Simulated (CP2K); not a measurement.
**PM6 run of [GePH4]− (SMILES [PH-][GeH3])**

What is the energy change on altering one bond length of [GePH4]− at PM6? 

Program for the calculation: CP2K 2026.2.

5 further runs of the same task are left out: 2 that didn't finish, 3 set aside as unsound or not needed.

### Step 1. The system as given

[GePH4]−: 6 atoms, total charge -1, spin state singlet. SMILES: `[PH-][GeH3]`. Geometry: a GFN2-xTB relaxation, a rough one for these elements and not checked as a minimum.

Bond lengths: P1–Ge2 2.215 Å, P1–H3 1.366 Å, Ge2–H4 1.552 Å, Ge2–H5 1.534 Å, Ge2–H6 1.552 Å. Angles: P1–Ge2–H4 120.6°, P1–Ge2–H5 113.6°, P1–Ge2–H6 120.6°, Ge2–P1–H3 91.4°, H4–Ge2–H5 99.9°, H4–Ge2–H6 98.2°, H5–Ge2–H6 100.1°.

### Step 2. The energy at PM6

Input file run.inp:

```
&FORCE_EVAL
  METHOD Quickstep
  &DFT
    CHARGE -1
    MULTIPLICITY 1
    &QS
      METHOD PM6
      EPS_DEFAULT 1.0E-10
      &SE
        &COULOMB
          CUTOFF [angstrom] 50
          RC_RANGE [angstrom] 0
        &END
        &EXCHANGE
          CUTOFF [angstrom] 50
          RC_RANGE [angstrom] 0
        &END
      &END
    &END
    &POISSON
      PERIODIC NONE
      POISSON_SOLVER ANALYTIC
    &END
    &SCF
      SCF_GUESS ATOMIC
      EPS_SCF 1.0E-07
      MAX_SCF 150
      ADDED_MOS 4
      &DIAGONALIZATION
        ALGORITHM STANDARD
      &END
      &MIXING
        METHOD DIRECT_P_MIXING
        ALPHA 0.4
      &END
    &END
    &PRINT
      &MOMENTS
        PERIODIC F
        REFERENCE COM
        MAX_MOMENT 1
      &END
      &MO ON
        ENERGIES T
        OCCUPATION_NUMBERS T
        NDIGITS 6
        &EACH
          QS_SCF 0
        &END
        ADD_LAST NUMERIC
      &END
      &HIRSHFELD OFF
      &END
    &END
  &END
  &SUBSYS
    &CELL
      ABC [angstrom] 18.4 19.5 18.1
      PERIODIC NONE
    &END
    &COORD
      P      1.194150    -1.357270     0.385280
      Ge    -0.044370     0.392180    -0.172660
      H      0.108190    -2.000860     0.907060
      H     -1.215640     0.241830    -1.179700
      H      0.748630     1.514330    -0.854520
      H     -0.790970     1.209800     0.914530
    &END
    &TOPOLOGY
      &CENTER_COORDINATES
      &END
    &END
  &END
&END
&GLOBAL
  PROJECT run
  RUN_TYPE ENERGY
  PRINT_LEVEL MEDIUM
&END
```

Run with:

```console
OMP_NUM_THREADS=1 cp2k.psmp -i run.inp -o run.out
```

Standard output:

```text
CP2K| version string:                                       CP2K version 2026.2
 CP2K| Input file name                                                   run.inp

 GLOBAL| Basis set file name                                           BASIS_SET
 GLOBAL| Potential file name                                           POTENTIAL
 GLOBAL| Coordinate file name                                      __STD_INPUT__
 GLOBAL| Method name                                                        CP2K
 GLOBAL| Project name                                                        run
 GLOBAL| Run type                                                         ENERGY
 GLOBAL| FFT library                                                       FFTW3
 GLOBAL| Diagonalization library                                       ScaLAPACK
 GLOBAL| Global print level                                               MEDIUM
 GLOBAL| Total number of message passing processes                             1
 GLOBAL| Number of threads for this process                                    1
 GLOBAL| CPU model name                                                  UNKNOWN

 CELL| Volume [angstrom^3]:                                          6494.280000
 CELL| Vector a [angstrom]:      18.400     0.000     0.000   |a| =    18.400000
 CELL| Vector b [angstrom]:       0.000    19.500     0.000   |b| =    19.500000
 CELL| Vector c [angstrom]:       0.000     0.000    18.100   |c| =    18.100000
 CELL| Angle (b,c), alpha [degree]:                                    90.000000
 CELL| Angle (a,c), beta  [degree]:                                    90.000000
 CELL| Angle (a,b), gamma [degree]:                                    90.000000
 CELL| Numerically orthorhombic:                                             YES
 CELL| Periodicity                                                          NONE

 GENERATE|  Preliminary Number of Bonds generated:                             0
 GENERATE|  Achieved consistency in connectivity generation.

                                   2008 - 2015

 SEMIEMPIRICAL|                             Coulomb Integral cutoff/taper values
 SEMIEMPIRICAL| Cutoff [a.u.]                                             94.486
 SEMIEMPIRICAL| Taper  [a.u.]                                             94.486
 SEMIEMPIRICAL| Range  [a.u.]                                              0.000

 SEMIEMPIRICAL|                            Exchange Integral cutoff/taper values
 SEMIEMPIRICAL| Cutoff [a.u.]                                             94.486
 SEMIEMPIRICAL| Taper  [a.u.]                                             94.486
 SEMIEMPIRICAL| Range  [a.u.]                                              0.000

 ATOMIC KIND INFORMATION

  1. Atomic kind: P                                     Number of atoms:       1

     Orbital Basis Set                                         Phosphorus_STO-6G

       Number of orbital shell sets:                                           3
       Number of orbital shells:                                               3
       Number of primitive Cartesian functions:                               18
       Number of Cartesian basis functions:                                   10
       Number of spherical basis functions:                                    9
       Norm type:                                                              2

     AE Potential information for                                     Phosphorus
       Gaussian exponent of the core charge distribution:               1.779993
       Electronic configuration (s p d ...):                       2   3   0   0

  2. Atomic kind: Ge                                    Number of atoms:       1

     Orbital Basis Set                                          Germanium_STO-6G

       Number of orbital shell sets:                                           2
       Number of orbital shells:                                               2
       Number of primitive Cartesian functions:                               12
       Number of Cartesian basis functions:                                    4
       Number of spherical basis functions:                                    4
       Norm type:                                                              2

     AE Potential information for                                      Germanium
       Gaussian exponent of the core charge distribution:               1.343725
       Electronic configuration (s p d ...):                       2   2   0   0

  3. Atomic kind: H                                     Number of atoms:       4

     Orbital Basis Set                                           Hydrogen_STO-6G

       Number of orbital shell sets:                                           1
       Number of orbital shells:                                               1
       Number of primitive Cartesian functions:                                6
       Number of Cartesian basis functions:                                    1
       Number of spherical basis functions:                                    1
       Norm type:                                                              2

     AE Potential information for                                       Hydrogen
       Gaussian exponent of the core charge distribution:              12.500000
       Electronic configuration (s p d ...):                       1   0   0   0

 MOLECULE KIND INFORMATION

 All atoms are their own molecule, skipping detailed information

 TOTAL NUMBERS AND MAXIMUM NUMBERS

  Total number of            - Atomic kinds:                                   3
                             - Atoms:                                          6
                             - Shell sets:                                     9
                             - Shells:                                         9
                             - Primitive Cartesian functions:                 54
                             - Cartesian basis functions:                     18
                             - Spherical basis functions:                     17

  Maximum angular momentum of the orbital basis functions:                     2

 MODULE QUICKSTEP: ATOMIC COORDINATES IN ANGSTROM

   Atom Kind Element         X             Y             Z       Z(eff)     Mass
      1    1 P    15     10.404895      8.635995      9.567865   5.0000  30.9738
      2    2 Ge   32      9.166375     10.385445      9.009925   4.0000  72.6400
      3    3 H     1      9.318935      7.992405     10.089645   1.0000   1.0079
      4    3 H     1      7.995105     10.235095      8.002885   1.0000   1.0079
      5    3 H     1      9.959375     11.507595      8.328065   1.0000   1.0079
      6    3 H     1      8.419775     11.203065     10.097115   1.0000   1.0079

 SCF PARAMETERS         Density guess:                                    ATOMIC
                        --------------------------------------------------------
                        max_scf:                                             150
                        max_scf_history:                                       0
                        max_diis:                                              4
                        --------------------------------------------------------
                        eps_scf:                                        1.00E-07
                        eps_scf_history:                                0.00E+00
                        eps_diis:                                       1.00E-01
                        eps_eigval:                                     1.00E-05
                        --------------------------------------------------------
                        level_shift [a.u.]:                             0.000000
                        added MOs                                         4    0
                        --------------------------------------------------------
                        Mixing method:                           DIRECT_P_MIXING
                        --------------------------------------------------------
                        No outer SCF

 PW_GRID| Information for grid number                                          1
 PW_GRID| Cutoff [a.u.]                                                      1.0
 PW_GRID| spherical cutoff:                                                   NO
 PW_GRID|   Bounds   1             -7       7                Points:          15
 PW_GRID|   Bounds   2             -9       8                Points:          18
 PW_GRID|   Bounds   3             -7       7                Points:          15
 PW_GRID| Volume element (a.u.^3)   10.82         Volume (a.u.^3)     43825.5743
 PW_GRID| Grid span                                                    FULLSPACE

 POISSON| Solver                                                        ANALYTIC
 POISSON| Periodicity                                                       NONE

 Extrapolation method: initial_guess

 Number of electrons:                                                         14
 Number of occupied orbitals:                                                  7
 Number of molecular orbitals:                                                11

 Number of orbital functions:                                                 17
 Number of independent orbital functions:                                     17

 SCF WAVEFUNCTION OPTIMIZATION

  Step     Update method      Time    Convergence         Total energy    Change
  ------------------------------------------------------------------------------
     1 P_Mix/Diag. 0.40E+00    0.0     0.60314675        -6.0123476743 -6.01E+00
     2 P_Mix/Diag. 0.40E+00    0.0     0.58544210        -7.3810248239 -1.37E+00
     3 P_Mix/Diag. 0.40E+00    0.0     0.35305627        -8.4095117283 -1.03E+00
     4 P_Mix/Diag. 0.40E+00    0.0     0.21853906        -9.0938508767 -6.84E-01
     5 P_Mix/Diag. 0.40E+00    0.0     0.16322193        -9.5310586773 -4.37E-01
     6 P_Mix/Diag. 0.40E+00    0.0     0.12032646        -9.8041503507 -2.73E-01
     7 P_Mix/Diag. 0.40E+00    0.0     0.08831901        -9.9725186842 -1.68E-01
     8 DIIS/Diag.  0.66E-02    0.0     0.10232352       -10.0755222813 -1.03E-01
     9 P_Mix/Diag. 0.40E+00    0.0     0.00116259       -10.2348572792 -1.59E-01
    10 DIIS/Diag.  0.81E-04    0.0     0.00127650       -10.2348581714 -8.92E-07
    11 DIIS/Diag.  0.12E-03    0.0     0.00011410       -10.2348607547 -2.58E-06
    12 DIIS/Diag.  0.11E-03    0.0     0.00172486       -10.2348608095 -5.48E-08
    13 DIIS/Diag.  0.37E-03    0.0     0.00135916       -10.2348576824  3.13E-06
    14 DIIS/Diag.  0.16E-03    0.0     0.00109872       -10.2348604239 -2.74E-06
    15 DIIS/Diag.  0.12E-05    0.0     0.00000512       -10.2348611055 -6.82E-07
    16 DIIS/Diag.  0.50E-06    0.0     0.00000200       -10.2348611055 -2.89E-11
    17 DIIS/Diag.  0.19E-06    0.0     0.00000058       -10.2348611056 -3.19E-12
    18 DIIS/Diag.  0.12E-06    0.0     0.00000025       -10.2348611056 -4.35E-13
    19 DIIS/Diag.  0.88E-07    0.0     0.00000042       -10.2348611056 -1.23E-13
    20 DIIS/Diag.  0.36E-07    0.0     0.00000027       -10.2348611056 -1.07E-13
    21 DIIS/Diag.  0.64E-07    0.0     0.00000015       -10.2348611056  3.91E-14
    22 DIIS/Diag.  0.44E-07    0.0     0.00000008       -10.2348611056 -2.49E-14

  *** SCF run converged in    22 steps ***

  Core-core repulsion energy [eV]:                            350.71545685795343
  Core Hamiltonian energy [eV]:                              -456.72062084770300
  Two-electron integral energy [eV]:                         -344.99914054389177
  Electronic energy [eV]:                                    -629.22019111964892

  Total energy [eV]:                                         -278.50473426169543

  Atomic reference energy [eV]:                               277.52390163995091
  Heat of formation [kcal/mol]:                               -22.61853938088910

 MO| EIGENVALUES AND OCCUPATION NUMBERS
 MO|
 MO|  Index      Eigenvalue [a.u.]        Eigenvalue [eV]             Occupation
 MO|      1              -0.559601             -15.227527               2.000000
 MO|      2              -0.478334             -13.016120               2.000000
 MO|      3              -0.293287              -7.980748               2.000000
 MO|      4              -0.273015              -7.429109               2.000000
 MO|      5              -0.228330              -6.213176               2.000000
 MO|      6              -0.143397              -3.902025               2.000000
 MO|      7              -0.051229              -1.394016               2.000000
 MO|      8               0.243713               6.631773               0.000000
 MO|      9               0.244443               6.651631               0.000000
 MO|     10               0.281527               7.660728               0.000000
 MO|     11               0.296023               8.055201               0.000000
 MO| Sum:                                                              14.000000
 MO| E(Fermi):           -0.051229 a.u.         -1.394016 eV
 MO| Band gap:            0.294942 a.u.          8.025788 eV

 POPULATION ANALYSIS

  # Atom   Element   Kind        Atomic population                    Net charge
       1      P         1                 5.649831                     -0.649831
       2      Ge        2                 4.586721                     -0.586721
       3      H         3                 0.994683                      0.005317
       4      H         3                 0.936681                      0.063319
       5      H         3                 0.895609                      0.104391
       6      H         3                 0.936475                      0.063525
 # Total charge                          14.000000                     -1.000000

 SE_DIPOLE| Dipole type                                             non-periodic
 SE_DIPOLE| Moment [a.u.]           1.73927388      -1.80852202       0.48227438
 SE_DIPOLE| Moment [Debye]          4.42079282      -4.59680402       1.22581909
 SE_DIPOLE| Derivative [a.u.]       0.00000000       0.00000000       0.00000000

 ENERGY| Total FORCE_EVAL ( QS ) energy [hartree]            -10.234861105551332

 MEMORY| Estimated peak process memory [MiB]                                 138

 -------------------------------------------------------------------------------
 ----                             MULTIGRID INFO                            ----
 -------------------------------------------------------------------------------
 total grid count     :          1332              cutoff [a.u.]            1.00

 -------------------------------------------------------------------------------
 -                                                                             -
 -                                T I M I N G                                  -
 -                                                                             -
 -------------------------------------------------------------------------------
 SUBROUTINE                       CALLS  ASD         SELF TIME        TOTAL TIME
                                MAXIMUM       AVERAGE  MAXIMUM  AVERAGE  MAXIMUM
 CP2K                                 1  1.0    0.003    0.003    0.043    0.043
 qs_energies                          1  2.0    0.000    0.000    0.035    0.035
 scf_env_do_scf                       1  3.0    0.000    0.000    0.034    0.034
 scf_env_do_scf_inner_loop           22  4.0    0.002    0.002    0.034    0.034
 qs_scf_new_mos                      22  5.0    0.000    0.000    0.023    0.023
 calculate_dm_sparse                 22  6.0    0.000    0.000    0.014    0.014
 cp_dbcsr_plus_fm_fm_t               22  7.0    0.000    0.000    0.014    0.014
 dbcsr_multiply_generic              22  8.0    0.001    0.001    0.011    0.011
 qs_ks_update_qs_env                 22  5.0    0.000    0.000    0.007    0.007
 rebuild_ks_matrix                   22  6.0    0.000    0.000    0.006    0.006
 build_se_fock_matrix                22  7.0    0.000    0.000    0.006    0.006
 make_m2s                            44  9.0    0.000    0.000    0.005    0.005
 build_fock_matrix_coulomb           22  8.0    0.001    0.001    0.005    0.005
 qs_diis_b_step                      21  6.0    0.000    0.000    0.004    0.004
 qs_init_subsys                       1  2.0    0.001    0.001    0.004    0.004
 -------------------------------------------------------------------------------

 -------------------------------------------------------------------------------
```

It took 0.3 s on 1 thread of Arm Neoverse V1, shared host.

(Continued in part 2 of 2.)
